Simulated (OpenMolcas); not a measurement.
# C2H5AlF (SMILES [CH2][Al]([CH3])[F]): a chain of runs, part 3 of 4

OpenMolcas 26.06. Earlier steps stand in the parts before.

## 5. An energy scan at SC-NEVPT2(3,3)/ANO-R1 (sfX2C, RICD fitting, pt2 variant SC-NEVPT2) (run 4)

Contents of step4.inp:

```
>>> COPY $CurrDir/step2.RasOrb $Project.RasOrb
>>> ForEach K in (1, 2, 3, 4, 5, 6, 7, 8, 9)

&GATEWAY
  Coord = $CurrDir/point$K.xyz
  Basis = ANO-R1
  Group = NoSym
  RICD

&SEWARD

&RASSCF
  FileOrb = $Project.RasOrb
  Spin = 2
  Nactel = 3 0 0
  Inactive = 18
  Ras2 = 3
  OrbListing = Nothing
  OrbAppear = Compact

&CASPT2
  SC-NEVPT2
  Frozen = 8
>>> EndDo
```

Command:

```bash
$ export MOLCAS_MEM=1860
$ pymolcas step4.inp > step4.log
```

Standard output:

```text
--- Start Module: gateway ---

                                              &GATEWAY

                       available to each process: 1.9 GB of memory, 1 thread

++    Symmetry information:
      ---------------------

                    Character Table for C1

                             E
                    a        1  x, y, xy, Rz, z, xz, Ry, yz, Rx, I
--

++    Basis set information:
      ----------------------

      Basis set label: C.ANO-R...3S2P1D.

      Electronic valence basis set:
      ------------------
      Associated Effective Charge   6.000000 au
      Associated Actual Charge      6.000000 au
      Nuclear Model: Finite nucleus - Gaussian distribution
        Gaussian exponent, Xi/bohr**(-2):  6.80775E+08

      Shell  nPrim  nBasis  Cartesian Spherical Contaminant
         s      12       3        X
         p       7       2        X
         d       3       1                 X

      Basis set label: AL.ANO-R...4S3P1D.

      Electronic valence basis set:
      ------------------
      Associated Effective Charge  13.000000 au
      Associated Actual Charge     13.000000 au
      Nuclear Model: Finite nucleus - Gaussian distribution
        Gaussian exponent, Xi/bohr**(-2):  4.43360E+08

      Shell  nPrim  nBasis  Cartesian Spherical Contaminant
         s      16       4        X
         p      11       3        X
         d       7       1                 X

      Basis set label: C.ANO-R...3S2P1D.

      Electronic valence basis set:
      ------------------
      Associated Effective Charge   6.000000 au
      Associated Actual Charge      6.000000 au
      Nuclear Model: Finite nucleus - Gaussian distribution
        Gaussian exponent, Xi/bohr**(-2):  6.80775E+08

      Shell  nPrim  nBasis  Cartesian Spherical Contaminant
         s      12       3        X
         p       7       2        X
         d       3       1                 X

      Basis set label: F.ANO-R...3S2P1D.

      Electronic valence basis set:
      ------------------
      Associated Effective Charge   9.000000 au
      Associated Actual Charge      9.000000 au
      Nuclear Model: Finite nucleus - Gaussian distribution
        Gaussian exponent, Xi/bohr**(-2):  5.35469E+08

      Shell  nPrim  nBasis  Cartesian Spherical Contaminant
         s      13       3        X
         p       8       2        X
         d       4       1                 X

      Basis set label: H.ANO-R...2S1P.

      Electronic valence basis set:
      ------------------
      Associated Effective Charge   1.000000 au
      Associated Actual Charge      1.000000 au
      Nuclear Model: Finite nucleus - Gaussian distribution
        Gaussian exponent, Xi/bohr**(-2):  2.12482E+09

      Shell  nPrim  nBasis  Cartesian Spherical Contaminant
         s       7       2        X
         p       4       1        X
--

++    Molecular structure info:
      -------------------------

                    ************************************************
                    **** Cartesian Coordinates / bohr, angstrom ****
                    ************************************************

     Center  Label                x              y              z                     x              y              z
        1      C1              -1.323685       2.814294      -1.801003             -0.700464       1.489260      -0.953050
        2      AL2             -0.239738      -0.617827      -1.378650             -0.126864      -0.326940      -0.729550
        3      C3               1.120676      -2.079719       1.693667              0.593036      -1.100540       0.896250
[... 5 lines of this table left out ...]
        9      H9               1.235571      -0.707778       3.232660              0.653836      -0.374540       1.710650

                    ***************************************
                    *    InterNuclear Distances / bohr    *
                    ***************************************

               1 C1            2 AL2           3 C3            4 F4            5 H5            6 H6
    1 C1       0.000000
    2 AL2      3.623917        0.000000
    3 C3       6.491455        3.664285        0.000000
    4 F4       5.485714        2.817581        5.569316        0.000000
[... 4 lines of this table left out ...]
    9 H9       6.655265        4.842397        2.064927        7.254057        8.684010        6.567177

               7 H7            8 H8            9 H9
    7 H7       0.000000
    8 H8       3.314881        0.000000
    9 H9       3.341641        3.342005        0.000000

                    *******************************************
                    *    InterNuclear Distances / angstrom    *
                    *******************************************

               1 C1            2 AL2           3 C3            4 F4            5 H5            6 H6
    1 C1       0.000000
    2 AL2      1.917694        0.000000
    3 C3       3.435130        1.939056        0.000000
    4 F4       2.902915        1.491000        2.947155        0.000000
[... 4 lines of this table left out ...]
    9 H9       3.521814        2.562486        1.092712        3.838681        4.595380        3.475200

               7 H7            8 H8            9 H9
    7 H7       0.000000
    8 H8       1.754159        0.000000
    9 H9       1.768320        1.768513        0.000000

[... 136 lines left out ...]
                                         RASSCF iterations: Energy and convergence statistics
[... 22 lines left out ...]
      conf/sym  111     Coeff  Weight
[... 24 lines left out ...]
      Final state energy(ies):
[... 103 lines left out ...]
      Spin density orbitals for root   1 are written to the SPDORB.1 file
[... 93 lines left out ...]
      Reference energy:        -420.6299048119
[... 16 lines left out ...]
      Total energy:            -421.1273811466
[... 307 lines left out ...]
      Convergence after 23 iterations
[... 16 lines left out ...]
      Natural orbitals and occupation numbers for root  1
[... 23 lines left out ...]
::    RASSCF root number  1 Total energy:   -420.64877182
[... 111 lines left out ...]
 ###    WARNING: User changed nr of frozen orbitals.                         ###
[... 84 lines left out ...]
      Total energy:            -421.1438177318
[... 15 lines left out ...]
      Reference weight:           0.86622
[... 314 lines left out ...]
      Note: transformation to natural orbitals
[... 12 lines left out ...]
      *                                                    Final results                                                     *
[... 20 lines left out ...]
      Von Neumann Entropy (Root   1) =  0.57085
[... 156 lines left out ...]
      Imaginary shift                            0.00
[... 40 lines left out ...]
      Reference weight:           0.86474
[... 27 lines left out ...]
::    SC-NEVPT2 Root  1     Total energy:   -421.13168486
[... 302 lines left out ...]
      printout of CI-coefficients larger than  0.05 for root  1
[... 12 lines left out ...]
++    Final optimization conditions:
[... 46 lines left out ...]
      Dipole Moment (debye):
[... 144 lines left out ...]
 Compute H0 matrices for state    1
[... 29 lines left out ...]
  FINAL SC-NEVPT2 RESULT:
[... 234 lines left out ...]
      Nuclear repulsion energy =  128.96131248
[... 89 lines left out ...]
      energy=    -420.551841
[... 15 lines left out ...]
      RASSCF energy for state  1                   -420.55184059
[... 111 lines left out ...]
      Natural orbitals for root   1 are written to the RASORB.1 file
[... 92 lines left out ...]
  FINAL PC-NEVPT2 RESULT:
[... 15 lines left out ...]
      Reference energy:        -420.5518405897
[... 300 lines left out ...]
                                         RASSCF iterations: Energy and convergence statistics
[... 22 lines left out ...]
      conf/sym  111     Coeff  Weight
[... 24 lines left out ...]
      Final state energy(ies):
[... 102 lines left out ...]
      Spin density orbitals for root   1 are written to the SPDORB.1 file
[... 93 lines left out ...]
      Reference energy:        -420.5024333539
[... 16 lines left out ...]
      Total energy:            -420.9801497014
[... 307 lines left out ...]
      Convergence after 20 iterations
[... 17 lines left out ...]
      Natural orbitals and occupation numbers for root  1
[... 23 lines left out ...]
::    RASSCF root number  1 Total energy:   -420.47175676
[... 111 lines left out ...]
 ###    WARNING: User changed nr of frozen orbitals.                         ###
[... 84 lines left out ...]
      Total energy:            -420.9329547665
[... 15 lines left out ...]
      Reference weight:           0.86880
[... 313 lines left out ...]
      Note: transformation to natural orbitals
[... 14 lines left out ...]
      *                                                    Final results                                                     *
[... 20 lines left out ...]
      Von Neumann Entropy (Root   1) =  1.46393
[... 156 lines left out ...]
      Imaginary shift                            0.00
[... 40 lines left out ...]
      Reference weight:           0.87122
[... 27 lines left out ...]
::    SC-NEVPT2 Root  1     Total energy:   -420.91315676
[... 302 lines left out ...]
      printout of CI-coefficients larger than  0.05 for root  1
[... 14 lines left out ...]
++    Final optimization conditions:
[... 46 lines left out ...]
      Dipole Moment (debye):
[... 14 lines left out ...]
++    Molecular charges:
      ------------------

      Mulliken spin population per centre
      ---------------------------

                C1      AL2     C3      F4      H5      H6      H7      H8      H9
      Total    0.6311  0.6562  0.0114 -0.3329  0.0054  0.0149  0.0017  0.0016  0.0107

      Total electronic spin=    1.000000
--

      LoProp population analysis for root number:  1
      -----------------------------------------------

++    LoProp analysis:
      ----------------

++    Static properties:
      ------------------

      LoProp Charges per center

                   C1       AL2      C3       F4       H5       H6       H7       H8       H9
      Nuclear      6.0000  13.0000   6.0000   9.0000   1.0000   1.0000   1.0000   1.0000   1.0000
      Electronic  -6.7457 -12.4418  -7.0141  -9.0009  -0.7458  -0.7604  -0.7597  -0.7596  -0.7721

      Total       -0.7457   0.5582  -1.0141  -0.0009   0.2542   0.2396   0.2403   0.2404   0.2279
--

      Natural Bond Order analysis for root number:  1

++    Natural Bond Order analysis
      ---------------------------
      Based on LoProp computed density
      -------------------------------------------------------------------------------------
      Atom A       Atom B       Bond Order
      -------------------------------------------------------------------------------------
      NBO located      0.998 non-bonded electrons on atom C1
      NBO located      0.992 non-bonded electrons on atom AL2
      NBO located      1.000 non-bonded electrons on atom AL2
      NBO located      0.997 non-bonded electrons on atom AL2
      NBO located      0.999 non-bonded electrons on atom AL2
      NBO located      0.999 non-bonded electrons on atom AL2
      NBO located      0.996 non-bonded electrons on atom C3
      NBO located      1.000 non-bonded electrons on atom F4
      NBO located      1.001 non-bonded electrons on atom F4
      NBO located      1.018 non-bonded electrons on atom F4
      The remaining   11.781 electrons are to be considered as diffuse
--

--

      Average orbitals are written to the RASORB file
      Natural orbitals for root   1 are written to the RASORB.1 file
      Spin density orbitals for root   1 are written to the SPDORB.1 file

--- Stop Module: rasscf /rc=_RC_ALL_IS_WELL_ ---
--- Module rasscf spent 3 seconds ---

--- Start Module: caspt2 ---

                                              &CASPT2

                       available to each process: 1.9 GB of memory, 1 thread

 ###############################################################################
 ###    WARNING: User changed nr of frozen orbitals.                         ###
 ###############################################################################

++    Wave function specifications:
      -----------------------------

      Number of closed shell electrons          20
      Number of electrons in active shells       3
      Max number of holes in RAS1 space          0
      Max number of electrons in RAS3 space      0
      Number of inactive orbitals               10
      Number of active orbitals                  3
      Number of secondary orbitals              64
      Spin quantum number                      0.5
      State symmetry                             1
      Number of CSFs                             8
      Number of CASSCF root(s) available         1
      NEVPT2 state passed to geometry opt.       1
      A file JOBMIX will be created
      This is a CASSCF or RASSCF reference function
--

++    Orbital specifications:
      -----------------------

      Symmetry species                           1
                                                 a
      Frozen orbitals                            8
      Inactive orbitals                         10
      Active orbitals                            3
      Secondary orbitals                        64
      Deleted orbitals                           0
      Number of basis functions                 85
--

++    NEVPT2 specifications:
      ----------------------

      Type of calculation                        SS-NEVPT2
      Internal contraction for energies          partially and strongly contracted
                                                 (PC-NEVPT2 and SC-NEVPT2)
      Denominator threshold for SC-NEVPT2        1.00E-09
      Fock operator                              state-specific
      0th-order Hamiltonian                      DYALL
      IPEA shift                                 0.00
      Real shift                                 0.00
      Imaginary shift                            0.00
      The input orbitals will be transformed to quasi-canonical
--

--------------------------------------------------------------------------------
 Estimated memory requirements:
  POLY3 :                   250248
  RHS:                      502516
  SIGMA :                   499600
  PRPCTL:                        0
 Available workspace:    232485122

++ NEVPT2 computation for group   1

********************************************************************************
 Multi-State initialization phase begins for group   1
--------------------------------------------------------------------------------
********************************************************************************
 Compute H0 matrices for state    1
--------------------------------------------------------------------------------
--------------------------------------------------------------------------------
 H0 matrices have been computed.

********************************************************************************
  NEVPT2 EQUATION SOLUTION
--------------------------------------------------------------------------------

  Total nr of NEVPT2 parameters:
   Before reduction:      379711
   After  reduction:      370694

 Variance of |WF0>:       1.7175842774
-----------------------------------------------------------------------------------------------------------------------------

  FINAL PC-NEVPT2 RESULT:

      Reference energy:        -420.4590879810
      E2 (Non-variational):      -0.4503770802
      E2 (Variational):          -0.4503770802
      Total energy:            -420.9094650612
      Residual norm:              0.0000000000
      Reference weight:           0.87176

      Contributions to the PC-NEVPT2 correlation energy
      Active & Virtual Only:         -0.0008530305
      One Inactive Excited:          -0.0941652699
      Two Inactive Excited:          -0.3553587799

  FINAL SC-NEVPT2 RESULT:

      Reference energy:        -420.4590879810
      E2 (Non-variational):      -0.4503693049
      E2 (Variational):          -0.4503693049
      Total energy:            -420.9094572859
      Residual norm:              0.0000000000
      Reference weight:           0.87177

      Contributions to the SC-NEVPT2 correlation energy
      Active & Virtual only:         -0.0008530622
      One Inactive Excited:          -0.0941574763
      Two Inactive Excited:          -0.3553587664

   (Skip denominator check etc. with SC-NEVPT2 wavefunction)

   (Skipping property calculation,
    use PROP keyword to activate)
--

  Total SC-NEVPT2 energies:
::    SC-NEVPT2 Root  1     Total energy:   -420.90945729

  A NEW JOBIPH FILE NAMED 'JOBMIX' IS PREPARED.
********************************************************************************
--- Stop Module: caspt2 /rc=_RC_ALL_IS_WELL_ ---

>>> END FOREACH

.##################.
.# Happy landing! #.
.##################.

    Timing: Wall=113.91 User=106.24 System=7.48
```

Run time: 1.9 min. Hardware: 1 thread of Intel Xeon Platinum 8259CL at 2.50GHz (Skylake/Cascade Lake), shared host; peak memory 0.085 GiB.

The scan, from its lowest point:

```
F4–Al2 (Å)  energy (kJ/mol)
     1.491             42.5
     1.657              0.0
     1.823             31.2
     2.071            129.1
     2.403            273.2
     2.817            429.1
     3.314            553.4
     3.977            605.0
     4.971            614.7
```

[end of part 3 of 4]
